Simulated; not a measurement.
# Be3Br: structure types compared, part 2 of 4

2 trial structures of Be3Br are relaxed, then compared.

DFT PBE, scalar-relativistic, plane waves, PAW. Earlier steps stand in the parts before.

### 3 Coarse relaxation (candidate A)

The input, input.yaml:

```yaml
crystal:
  lattice:
    - [5.5119661852, 0.0, 0.0]
    - [-2.7559830926, 4.7735027412, 0.0]
    - [0.0, 0.0, 5.3663552466]
  atoms:
    - { symbol: Be, position: [0.26, 0.0, 0.25] }
    - { symbol: Be, position: [0.26, 0.26, 0.75] }
    - { symbol: Be, position: [0.0, 0.26, 0.25] }
    - { symbol: Be, position: [0.74, 0.0, 0.75] }
    - { symbol: Be, position: [0.74, 0.74, 0.25] }
    - { symbol: Be, position: [0.0, 0.74, 0.75] }
    - { symbol: Br, position: [0.0, 0.0, 0.0] }
    - { symbol: Br, position: [0.0, 0.0, 0.5] }
basis:
  ecutwfc: 420
kpoints:
  mp_grid: { grid: [6, 6, 4] }
hamiltonian:
  xc: pbe
scf:
  occupations: { method: gaussian, width: 0.1 }
  lower_state_search: "off"
output:
  forces: true
  stress: true
  eigenvalues: true
relax:
  adjacent_minimum: "off"
  f_tol: 0.04
  max_steps: 70
  cell: { stress_tol: 0.4 }
```

On the command line:

```bash
$ dft run input.yaml --threads 1 --pin off --max-ram 2560MiB --backend cpu --events-out ev --progress --plain --runs-dir out
```

Standard output:

```text
Warning: RAYON_NUM_THREADS=1 ignored (pool sized by the plan → 1); use --threads N
Engine: dft, aarch64-unknown-linux-gnu
Pseudopotentials: kind: paw
Pseudopotential: Be, paw, valence charge 2, recommended cutoff 420 eV (normal), Be.paw
Pseudopotential: Br, paw, valence charge 7, recommended cutoff 420 eV (normal), Br.paw
Functional definition: PBE
  parameter kappa = 0.804
  parameter beta = 0.06672455060314922
  exchange = pbe_x(kappa = kappa, mu = beta*pi^2/3)
  correlation = pbe_c(beta = beta)
Crystal: 8 atoms, lattice volume = 141.196 Å³
Basis set: ecut = 420 eV, 2699 PW (Γ), exchange–correlation on 80×80×72 points (8 copies of the dense FFT grid, shifted against one another)
Bands: 21, of which v1, the nominal top of the filled ones, is band 13 counted from 1 (12 counted from 0)
Symmetry: 24 space group operations
Space group: P63/mcm (ITA 193), of the structure as read, at distance tolerance 5.2e-5 Å
k-points: 21 of 144
Non-local potential: Be, projectors of the file, l = 0: 2, l = 1: 2, l = 2: 1
Non-local potential: Br, projectors of the file, l = 0: 2, l = 1: 2, l = 2: 2
PAW form: soft (Blöchl's): semilocal exchange-correlation on the pseudo side does not see the compensation charge
PAW one-centre angular grid: Be, 110 points (default); XC on 64 Gauss nodes
PAW one-centre angular grid: Br, 110 points (default); XC on 64 Gauss nodes
Initial density: superposition of atomic densities (neutral atoms: chi_scale 0, normalization atom), corrected by the library's trained network
Initial wavefunctions: pseudopotential atomic-orbital guess
Functional: x = pbe(κ = 0.804, μ = 0.2195149727645171), c = pbe(β = 0.06672455060314922)
SCF iter   1: F=—  HF=-6100.292499 eV  |F-HF|=—  |Δ(HF+E_count)|=         —  Δρ=1.37e-2  dr2=6.36e-1  ethr=1.77e-3  ⟨swp⟩=10.4  Hψ=3399  notcnv=0
preconditioner: auto → Kerker (q_TF=auto, 2.058 Å⁻¹)  [metal: Δε(μ)=0.036 eV  Ē_g=7.931 eV  σ=0.100 eV  W_gap=0.20  n_scr=20 (ndim 8)  ℏωp=14.5 eV  f_vac=0.000  D(μ)=5.56/eV (n_scr^D=46)]
SCF iter   2: F=—  HF=-6100.177396 eV  |F-HF|=—  |Δ(HF+E_count)|=   1.15e-1  Δρ=8.07e-3  dr2=2.25e-1  ethr=1.77e-3  ⟨swp⟩=1.3  Hψ=621  notcnv=0
SCF iter   3: F=—  HF=-6100.118288 eV  |F-HF|=—  |Δ(HF+E_count)|=   5.91e-2  Δρ=1.20e-3  dr2=1.82e-3  ethr=8.64e-4  ⟨swp⟩=2.0  Hψ=745  notcnv=0  defer=34
SCF iter   4: F=—  HF=-6100.118905 eV  |F-HF|=—  |Δ(HF+E_count)|=   6.16e-4  Δρ=2.90e-4  dr2=2.23e-4  ethr=7.01e-6  ⟨swp⟩=2.7  Hψ=862  notcnv=0  defer=37
SCF iter   5: F=—  HF=-6100.118930 eV  |F-HF|=—  |Δ(HF+E_count)|=   2.54e-5  Δρ=7.32e-5  dr2=8.89e-6  ethr=8.58e-7  ⟨swp⟩=2.3  Hψ=571  notcnv=0  defer=37
SCF iter   6: F=—  HF=-6100.119152 eV  |F-HF|=—  |Δ(HF+E_count)|=   2.22e-4  Δρ=1.53e-5  dr2=3.23e-7  ethr=3.42e-8  ⟨swp⟩=2.2  Hψ=669  notcnv=0  defer=39
SCF iter   7: F=-6100.119152 eV  HF=-6100.119152 eV  |F-HF|=3.32e-9  |Δ(HF+E_count)|=   2.81e-8  Δρ=4.05e-6  dr2=2.52e-8  ethr=3.85e-10  ⟨swp⟩=12.7  Hψ=2655  notcnv=0
SCF 1 converged in 7 iterations: F = -6100.119152 eV  dr2 = 2.52e-8
relax step   1: F+E_penalty+E_count = -6100.11915237 eV  Δ(F+E_penalty+E_count) = +0.000e0 eV  max|allowed force component| = 5.618e0 eV/Å  Δτ_max = 0.0000 Å  P = +25.811 GPa  Ω = 141.196 Å³  (7 SCF iters, dr2 threshold 1.00e-7 eV, accepted)
Crystal: 8 atoms, lattice volume = 141.405 Å³
Basis set: ecut = 420 eV, 2761 PW (Γ), exchange–correlation on 80×80×72 points (8 copies of the dense FFT grid, shifted against one another)
Initial density: handed on by an earlier stage of this run
Initial wavefunctions: those handed on with the density
iter 1 solved again at ethr=1.03e-3 eV; its pass at ethr=3.10e-3 eV (dr2=2.67e-1 eV) is discarded
SCF iter   1: F=—  HF=-6105.250576 eV  |F-HF|=—  |Δ(HF+E_count)|=         —  Δρ=8.72e-3  dr2=2.67e-1  ethr=1.03e-3  ⟨swp⟩=1.0  Hψ=3282  notcnv=0
preconditioner: auto → Kerker (q_TF=auto, 2.057 Å⁻¹)  [metal: Δε(μ)=0.076 eV  Ē_g=7.542 eV  σ=0.100 eV  W_gap=0.41  n_scr=20 (ndim 8)  ℏωp=14.6 eV  f_vac=0.000  D(μ)=3.92/eV (n_scr^D=22)]
SCF iter   2: F=—  HF=-6105.190125 eV  |F-HF|=—  |Δ(HF+E_count)|=   6.05e-2  Δρ=4.92e-3  dr2=9.11e-2  ethr=1.03e-3  ⟨swp⟩=1.0  Hψ=442  notcnv=0
SCF iter   3: F=—  HF=-6105.160538 eV  |F-HF|=—  |Δ(HF+E_count)|=   2.96e-2  Δρ=6.92e-4  dr2=1.29e-3  ethr=3.50e-4  ⟨swp⟩=2.2  Hψ=834  notcnv=0  defer=6
SCF iter   4: F=—  HF=-6105.160182 eV  |F-HF|=—  |Δ(HF+E_count)|=   3.56e-4  Δρ=1.93e-4  dr2=7.39e-5  ethr=4.98e-6  ⟨swp⟩=2.2  Hψ=767  notcnv=0  defer=7
SCF iter   5: F=—  HF=-6105.160753 eV  |F-HF|=—  |Δ(HF+E_count)|=   5.71e-4  Δρ=6.50e-5  dr2=7.19e-6  ethr=2.84e-7  ⟨swp⟩=1.8  Hψ=560  notcnv=0  defer=7
SCF iter   6: F=-6105.160755 eV  HF=-6105.160755 eV  |F-HF|=6.62e-8  |Δ(HF+E_count)|=   1.38e-6  Δρ=1.01e-5  dr2=1.49e-7  ethr=3.08e-9  ⟨swp⟩=10.2  Hψ=2579  notcnv=0
SCF 2 converged in 6 iterations: F = -6105.160755 eV  dr2 = 1.49e-7
relax step   2: F+E_penalty+E_count = -6105.16075464 eV  Δ(F+E_penalty+E_count) = -5.042e0 eV  max|allowed force component| = 4.042e0 eV/Å  Δτ_max = 0.1271 Å  P = +13.306 GPa  Ω = 141.405 Å³  energy of the carried Pulay correction = -2.628e-5 eV  (6 SCF iters, dr2 threshold 8.00e-7 eV, accepted)
Crystal: 8 atoms, lattice volume = 137.538 Å³
Basis set: ecut = 420 eV, 2629 PW (Γ), exchange–correlation on 80×80×72 points (8 copies of the dense FFT grid, shifted against one another)
iter 1 solved again at ethr=9.74e-4 eV; its pass at ethr=3.10e-3 eV (dr2=2.53e-1 eV) is discarded
SCF iter   1: F=—  HF=-6109.562934 eV  |F-HF|=—  |Δ(HF+E_count)|=         —  Δρ=9.39e-3  dr2=2.53e-1  ethr=9.74e-4  ⟨swp⟩=1.0  Hψ=3216  notcnv=0
preconditioner: auto → Kerker (q_TF=auto, 2.067 Å⁻¹)  [metal: Δε(μ)=0.011 eV  Ē_g=7.249 eV  σ=0.100 eV  W_gap=0.06  n_scr=20 (ndim 8)  ℏωp=14.9 eV  f_vac=0.000  D(μ)=5.31/eV (n_scr^D=52)]
SCF iter   2: F=—  HF=-6109.512819 eV  |F-HF|=—  |Δ(HF+E_count)|=   5.01e-2  Δρ=5.09e-3  dr2=7.57e-2  ethr=9.73e-4  ⟨swp⟩=1.1  Hψ=443  notcnv=0
SCF iter   3: F=—  HF=-6109.492148 eV  |F-HF|=—  |Δ(HF+E_count)|=   2.07e-2  Δρ=7.05e-4  dr2=1.35e-3  ethr=2.91e-4  ⟨swp⟩=2.4  Hψ=734  notcnv=0
SCF iter   4: F=—  HF=-6109.491913 eV  |F-HF|=—  |Δ(HF+E_count)|=   2.35e-4  Δρ=1.89e-4  dr2=5.44e-5  ethr=5.18e-6  ⟨swp⟩=2.3  Hψ=794  notcnv=0
SCF iter   5: F=—  HF=-6109.492448 eV  |F-HF|=—  |Δ(HF+E_count)|=   5.34e-4  Δρ=5.63e-5  dr2=5.91e-6  ethr=2.09e-7  ⟨swp⟩=2.0  Hψ=578  notcnv=0
SCF iter   6: F=-6109.492448 eV  HF=-6109.492448 eV  |F-HF|=2.80e-8  |Δ(HF+E_count)|=   2.49e-7  Δρ=8.20e-6  dr2=1.06e-7  ethr=3.08e-9  ⟨swp⟩=9.9  Hψ=2546  notcnv=0
SCF 3 converged in 6 iterations: F = -6109.492448 eV  dr2 = 1.06e-7
relax step   3: F+E_penalty+E_count = -6109.49244781 eV  Δ(F+E_penalty+E_count) = -4.332e0 eV  max|allowed force component| = 2.589e0 eV/Å  Δτ_max = 0.1944 Å  P = +4.072 GPa  Ω = 137.538 Å³  energy of the carried Pulay correction = +4.665e-4 eV  (6 SCF iters, dr2 threshold 8.00e-7 eV, accepted)
[... from here on, the SCF cycles and remarks between the steps are left out ...]
relax step   4: F+E_penalty+E_count = -6112.76404391 eV  Δ(F+E_penalty+E_count) = -3.272e0 eV  max|allowed force component| = 1.773e0 eV/Å  Δτ_max = 0.1933 Å  P = -0.443 GPa  Ω = 128.482 Å³  energy of the carried Pulay correction = +1.676e-3 eV  (6 SCF iters, dr2 threshold 8.00e-7 eV, accepted)
relax step   5: F+E_penalty+E_count = -6114.99977116 eV  Δ(F+E_penalty+E_count) = -2.236e0 eV  max|allowed force component| = 1.196e0 eV/Å  Δτ_max = 0.1611 Å  P = -0.499 GPa  Ω = 118.600 Å³  energy of the carried Pulay correction = +3.093e-3 eV  (6 SCF iters, dr2 threshold 8.00e-7 eV, accepted)
relax step   6: F+E_penalty+E_count = -6116.39753741 eV  Δ(F+E_penalty+E_count) = -1.398e0 eV  max|allowed force component| = 6.727e-1 eV/Å  Δτ_max = 0.1266 Å  P = +2.485 GPa  Ω = 110.631 Å³  energy of the carried Pulay correction = +4.316e-3 eV  (6 SCF iters, dr2 threshold 8.00e-7 eV, accepted)
relax step   7: F+E_penalty+E_count = -6116.92263935 eV  Δ(F+E_penalty+E_count) = -5.251e-1 eV  max|allowed force component| = 3.146e-1 eV/Å  Δτ_max = 0.0581 Å  P = +4.521 GPa  Ω = 108.533 Å³  energy of the carried Pulay correction = +4.652e-3 eV  (5 SCF iters, dr2 threshold 8.00e-7 eV, accepted)
relax step   8: F+E_penalty+E_count = -6117.27912396 eV  Δ(F+E_penalty+E_count) = -3.565e-1 eV  max|allowed force component| = 8.180e-2 eV/Å  Δτ_max = 0.0158 Å  P = +4.342 GPa  Ω = 110.553 Å³  energy of the carried Pulay correction = +4.329e-3 eV  (5 SCF iters, dr2 threshold 8.00e-7 eV, accepted)
relax step   9: F+E_penalty+E_count = -6117.62082547 eV  Δ(F+E_penalty+E_count) = -3.417e-1 eV  max|allowed force component| = 9.918e-2 eV/Å  Δτ_max = 0.0022 Å  P = +3.378 GPa  Ω = 112.452 Å³  energy of the carried Pulay correction = +4.030e-3 eV  (5 SCF iters, dr2 threshold 8.00e-7 eV, accepted)
relax step  10: F+E_penalty+E_count = -6117.97099415 eV  Δ(F+E_penalty+E_count) = -3.502e-1 eV  max|allowed force component| = 2.840e-1 eV/Å  Δτ_max = 0.0226 Å  P = +2.640 GPa  Ω = 113.474 Å³  energy of the carried Pulay correction = +3.871e-3 eV  (5 SCF iters, dr2 threshold 8.00e-7 eV, accepted)
relax step  11: F+E_penalty+E_count = -6118.37103882 eV  Δ(F+E_penalty+E_count) = -4.000e-1 eV  max|allowed force component| = 4.737e-1 eV/Å  Δτ_max = 0.0506 Å  P = +2.459 GPa  Ω = 113.207 Å³  energy of the carried Pulay correction = +3.912e-3 eV  (5 SCF iters, dr2 threshold 8.00e-7 eV, accepted)
relax step  12: F+E_penalty+E_count = -6118.83964021 eV  Δ(F+E_penalty+E_count) = -4.686e-1 eV  max|allowed force component| = 6.433e-1 eV/Å  Δτ_max = 0.0668 Å  P = +2.125 GPa  Ω = 112.489 Å³  energy of the carried Pulay correction = +4.024e-3 eV  (5 SCF iters, dr2 threshold 8.00e-7 eV, accepted)
relax step  13: F+E_penalty+E_count = -6119.36954476 eV  Δ(F+E_penalty+E_count) = -5.299e-1 eV  max|allowed force component| = 7.666e-1 eV/Å  Δτ_max = 0.0802 Å  P = +1.997 GPa  Ω = 110.862 Å³  energy of the carried Pulay correction = +4.280e-3 eV  (6 SCF iters, dr2 threshold 8.00e-7 eV, accepted)
relax step  14: F+E_penalty+E_count = -6119.95701879 eV  Δ(F+E_penalty+E_count) = -5.875e-1 eV  max|allowed force component| = 4.139e-1 eV/Å  Δτ_max = 0.1383 Å  P = +0.992 GPa  Ω = 109.240 Å³  energy of the carried Pulay correction = +4.538e-3 eV  (6 SCF iters, dr2 threshold 8.00e-7 eV, accepted)
relax step  15: F+E_penalty+E_count = -6119.38096992 eV  Δ(F+E_penalty+E_count) = +5.760e-1 eV  max|allowed force component| = 1.277e0 eV/Å  Δτ_max = 0.1906 Å  P = +11.537 GPa  Ω = 97.412 Å³  energy of the carried Pulay correction = +6.527e-3 eV  (7 SCF iters, dr2 threshold 8.00e-7 eV, rejected (line search))
relax step  16: F+E_penalty+E_count = -6120.03556609 eV  Δ(F+E_penalty+E_count) = -7.855e-2 eV  max|allowed force component| = 3.919e-2 eV/Å  Δτ_max = 0.0557 Å  P = -0.688 GPa  Ω = 110.924 Å³  energy of the carried Pulay correction = +4.270e-3 eV  (8 SCF iters, accepted)
relax step  17: F+E_penalty+E_count = -6120.04212275 eV  Δ(F+E_penalty+E_count) = -6.557e-3 eV  max|allowed force component| = 6.480e-2 eV/Å  Δτ_max = 0.0027 Å  P = -0.313 GPa  Ω = 109.929 Å³  energy of the carried Pulay correction = +4.428e-3 eV  (5 SCF iters, dr2 threshold 8.00e-7 eV, accepted)
relax step  18: F+E_penalty+E_count = -6120.04690364 eV  Δ(F+E_penalty+E_count) = -4.781e-3 eV  max|allowed force component| = 4.104e-3 eV/Å  Δτ_max = 0.0067 Å  P = -0.097 GPa  Ω = 109.754 Å³  energy of the carried Pulay correction = +4.456e-3 eV  (5 SCF iters, dr2 threshold 8.00e-7 eV, accepted)
relax step  19: F+E_penalty+E_count = -6120.77018609 eV  Δ(F+E_penalty+E_count) = -7.233e-1 eV  max|allowed force component| = 1.419e-3 eV/Å  Δτ_max = 0.0000 Å  P = +3.451 GPa  Ω = 109.754 Å³  stress off target by 1.02e1 GPa  SCF on the basis re-selected at this cell (its energy is not comparable with the rows above)  (6 SCF iters)
relax step  20: F+E_penalty+E_count = -6120.92066128 eV  Δ(F+E_penalty+E_count) = -1.505e-1 eV  max|allowed force component| = 7.757e-3 eV/Å  Δτ_max = 0.0056 Å  P = +1.777 GPa  Ω = 112.620 Å³  energy of the carried Pulay correction = -3.909e-4 eV  (6 SCF iters, dr2 threshold 8.00e-7 eV, accepted)
relax step  21: F+E_penalty+E_count = -6120.97516519 eV  Δ(F+E_penalty+E_count) = -5.450e-2 eV  max|allowed force component| = 7.298e-3 eV/Å  Δτ_max = 0.0051 Å  P = +0.113 GPa  Ω = 116.326 Å³  energy of the carried Pulay correction = -8.921e-4 eV  (6 SCF iters, dr2 threshold 8.00e-7 eV, accepted)
relax step  22: F+E_penalty+E_count = -6120.97767951 eV  Δ(F+E_penalty+E_count) = -2.514e-3 eV  max|allowed force component| = 1.067e-2 eV/Å  Δτ_max = 0.0020 Å  P = -0.023 GPa  Ω = 116.885 Å³  energy of the carried Pulay correction = -9.614e-4 eV  (5 SCF iters, dr2 threshold 8.00e-7 eV, accepted)
Basis set: ecut = 420 eV, 2287 PW (Γ), exchange–correlation on 54×54×128 points (8 copies of the dense FFT grid, shifted against one another)
iter 1 solved again at ethr=2.03e-7 eV; its pass at ethr=3.10e-3 eV (dr2=5.28e-5 eV) is discarded
SCF iter   1: F=—  HF=-6120.978909 eV  |F-HF|=—  |Δ(HF+E_count)|=         —  Δρ=6.14e-5  dr2=6.08e-7  ethr=2.03e-7  ⟨swp⟩=3.9  Hψ=4162  notcnv=0
preconditioner: auto → Kerker (q_TF=auto, 2.124 Å⁻¹)  [metal: Δε(μ)=0.019 eV  Ē_g=9.452 eV  σ=0.100 eV  W_gap=0.11  n_scr=24 (ndim 8)  ℏωp=17.5 eV  f_vac=0.000  D(μ)=2.53/eV (n_scr^D=10)]
SCF iter   2: F=—  HF=-6120.979023 eV  |F-HF|=—  |Δ(HF+E_count)|=   1.14e-4  Δρ=3.33e-5  dr2=2.00e-7  ethr=2.34e-9  ⟨swp⟩=2.0  Hψ=709  notcnv=0
SCF iter   3: F=—  HF=-6120.979024 eV  |F-HF|=—  |Δ(HF+E_count)|=   1.48e-6  Δρ=2.31e-6  dr2=9.87e-9  ethr=7.69e-10  ⟨swp⟩=2.0  Hψ=709  notcnv=0
SCF iter   4: F=-6120.979024 eV  HF=-6120.979024 eV  |F-HF|=3.89e-10  |Δ(HF+E_count)|=   6.16e-9  Δρ=9.36e-7  dr2=2.70e-9  ethr=1.97e-11  ⟨swp⟩=8.2  Hψ=2169  notcnv=0
SCF 23 converged in 4 iterations: F = -6120.979024 eV  dr2 = 2.70e-9
relax step  23: F+E_penalty+E_count = -6120.97902446 eV  Δ(F+E_penalty+E_count) = -1.345e-3 eV  max|allowed force component| = 1.055e-2 eV/Å  Δτ_max = 0.0000 Å  P = -0.014 GPa  Ω = 116.885 Å³  stress off target by 1.56e-1 GPa  SCF on the basis re-selected at this cell (its energy is not comparable with the rows above)  (4 SCF iters)
basis re-selected at this cell: Δ(F+E_penalty+E_count) = -1.345e-3 eV, ΔP = +0.009 GPa vs the last step (what re-selecting the basis moved, of the pressure what is left beyond the Pulay correction that the steps carried, after the strain that the cell walked since its last selection, with what the two solves' SCF thresholds leave and, on support functions, any second-order correction that the steps lacked; it is no measure of the basis error at this ecutwfc). The dense FFT grid was sized anew with the basis: this SCF ran on 27×27×64 points, the steps before it on 27×27×60, so part of this shift can come from that change (see relax.cell in the input reference). This SCF's stress stands 1.56e-1 GPa from its target on what of the cell is left free (relax.cell.stress_tol is 4.00e-1 GPa) and its largest allowed force component is 1.06e-2 eV/Å (relax.f_tol is 4.00e-2 eV/Å): within both
SCF converged after 4 iterations
Free energy (F): -6120.979024 eV
Harris-Foulkes:  -6120.979024 eV  (|F-HF|=3.89e-10)
Internal energy: -6120.966351 eV  (E = F + TS)
E sigma→0 (E₀):  -6120.972688 eV
Entropy (-TS):   -0.012673 eV (-1.584 meV/atom)
Fermi energy:    5.261655 eV
--- Per-component energies (eV) ---
  E_band       = -9.942868
  E_kinetic    = 376.747033
  E_local      = -406.257930  (includes V_loc(G=0)·N_el)
  E_nonlocal   = 170.610009
  E_hartree    = 102.004892
  E_xc         = -640.129258
  E_vxc        = -322.452862  (∫ρ·V_xc dr)
  E_paw        = -4851.456086  (= ΣΔE_a)
  E_vpaw       = -32.599057  (= ΣTr[D̂ρ^β])
  E_aug_tail   = -0.000004  (compensation charges beyond the density's cutoff)
  E_ewald      = -872.485007
  E_smearing   = -0.012673  (= −TS)
  E_closure    = -0.000000  (closes the sum)
  Σ components = -6120.979024   (vs F -6120.979024, Δ=0.00e0)
--- Forces (eV/Å), atoms counted from 1 ---
  atom   1  Be    -0.01055485     0.00000000    -0.00000000
  atom   2  Be    -0.00527742    -0.00914076    -0.00000000
  atom   3  Be     0.00527742    -0.00914076    -0.00000000
  atom   4  Be     0.01055485    -0.00000000     0.00000000
  atom   5  Be     0.00527742     0.00914076     0.00000000
  atom   6  Be    -0.00527742     0.00914076     0.00000000
  atom   7  Br    -0.00000000     0.00000000     0.00000000
  atom   8  Br     0.00000000    -0.00000000     0.00000000
  max |Σ_I F_I| component: 4.68e-17 eV/Å
--- Stress (GPa, compression-positive) ---
       -0.099445       0.000000       0.000000
        0.000000      -0.099445       0.000000
        0.000000       0.000000       0.156237
  P = ⅓ Tr σ = -0.0142 GPa (-0.142 kbar)
--- Band table (eV; the first three rows and the last of 21) ---
  k-point 0: bands = ["-10.9900", "-10.8893", "-3.2218", "-0.7530", "-0.7388", "2.4683", "2.4683", "2.6368", "2.6368", "3.7521", "5.2864", "6.4502", "6.8124", "6.8124", "7.0350", "7.1368", "7.5431", "7.5431", "8.4136", "9.2590", "11.4196"]
  k-point 1: bands = ["-10.9757", "-10.9045", "-3.0508", "-1.7668", "0.4470", "2.4913", "2.4913", "2.6102", "2.6102", "2.9880", "5.9470", "6.5485", "6.9117", "6.9117", "7.0495", "7.1215", "7.4264", "7.4264", "8.0845", "8.7160", "11.9792"]
  k-point 2: bands = ["-10.9406", "-10.9406", "-2.5528", "-2.5528", "1.7323", "1.7323", "2.5489", "2.5489", "2.5489", "2.5489", "6.6273", "6.6273", "7.0850", "7.0850", "7.1605", "7.1605", "7.1605", "7.1605", "7.9408", "7.9408", "12.0754"]
  k-point 20: bands = ["-10.5013", "-10.5013", "-0.9289", "-0.9289", "0.0437", "0.0437", "0.0437", "0.0437", "2.5902", "2.5902", "2.5902", "2.5902", "4.1241", "4.1241", "8.7615", "8.7615", "8.7615", "8.7615", "12.1363", "12.1363", "13.0995"]
--- Relaxed structure (21 steps of the walk, 20 accepted, 2 SCFs on fresh bases) ---
  F+E_penalty+E_count = -6120.97902446 eV   max|allowed force component| = 1.055e-2 eV/Å   (the final SCF, on the basis selected at the relaxed cell)
  cell:  # Å, volume = 116.8850 Å³
    - [3.813639102760622, 1.290643478959123e-32, 6.795447509708261e-34]
    - [-1.906819551380311, 3.302708343856392, 3.720188962837448e-17]
    - [2.249416382153185e-33, 4.182223545572101e-17, 9.280024461535733]
  atoms:
    - { symbol: Be, position: [0.3394527399694678, -7.381701135669555e-20, 0.25] }
    - { symbol: Be, position: [0.3394527399694678, 0.3394527399694678, 0.75] }
    - { symbol: Be, position: [-1.5828765024588684e-18, 0.3394527399694678, 0.25] }
    - { symbol: Be, position: [0.6605472600305322, -7.381701135669863e-20, 0.75] }
    - { symbol: Be, position: [0.660547260030532, 0.6605472600305319, 0.25] }
    - { symbol: Be, position: [-1.712820832011501e-16, 0.6605472600305319, 0.75] }
    - { symbol: Br, position: [-2.6284272382908698e-18, -7.381701135669495e-20, -5.750881284548061e-34] }
    - { symbol: Br, position: [-2.62842723829087e-18, -7.381701135669632e-20, 0.5] }
```

Run time: 2.2 min. Hardware: 1 thread of Arm Neoverse V1, shared host; peak memory 0.38 GiB.

The steps of the relaxation:

| step | E - E(step 1) (eV/cell) | largest force component (eV/Å) | pressure (GPa) | volume (Å³) |
| --- | --- | --- | --- | --- |
| 1 | 0.0000 | 5.6182 | 25.81 | 141.20 |
| 2 | -5.0416 | 4.0419 | 13.31 | 141.41 |
| 3 | -9.3733 | 2.5890 | 4.07 | 137.54 |
| 4 | -12.6449 | 1.7734 | -0.44 | 128.48 |
| 5 | -14.8806 | 1.1964 | -0.50 | 118.60 |
| 6 | -16.2784 | 0.6727 | 2.48 | 110.63 |
| 7 | -16.8035 | 0.3146 | 4.52 | 108.53 |
| 8 | -17.1600 | 0.0818 | 4.34 | 110.55 |
| 9 | -17.5017 | 0.0992 | 3.38 | 112.45 |
| 10 | -17.8518 | 0.2840 | 2.64 | 113.47 |
| 11 | -18.2519 | 0.4737 | 2.46 | 113.21 |
| 12 | -18.7205 | 0.6433 | 2.12 | 112.49 |
| 13 | -19.2504 | 0.7666 | 2.00 | 110.86 |
| 14 | -19.8379 | 0.4139 | 0.99 | 109.24 |
| 15 | -19.2618 | 1.2767 | 11.54 | 97.41 |
| 16 | -19.9164 | 0.0392 | -0.69 | 110.92 |
| 17 | -19.9230 | 0.0648 | -0.31 | 109.93 |
| 18 | -19.9278 | 0.0041 | -0.10 | 109.75 |
| 19 | -20.6510 | 0.0014 | 3.45 | 109.75 |
| 20 | -20.8015 | 0.0078 | 1.78 | 112.62 |
| 21 | -20.8560 | 0.0073 | 0.11 | 116.33 |
| 22 | -20.8585 | 0.0107 | -0.02 | 116.89 |
| 23 | -20.8599 | 0.0106 | -0.01 | 116.89 |

Step 1 is the start. Steps 19, 23 each repeat the geometry before them on a plane-wave basis chosen anew, so the energy can jump there without any move. Step 15 was tried and not accepted.

|  | before | after | change |
| --- | --- | --- | --- |
| a (Å) | 5.512 | 3.814 | -30.8 % |
| b (Å) | 5.512 | 3.814 | -30.8 % |
| c (Å) | 5.366 | 9.280 | +72.9 % |
| volume (Å³/atom) | 17.65 | 14.61 | -17.2 % |
| shortest distance (Å) | 1.963 | 2.182 | +11.1 % |
| space group (0.01 Å) | P6_3/mcm | P6_3/mcm | same |

The run keeps the 24 symmetry operations of the start, so it could not have lowered the symmetry.

[end of part 2 of 4]
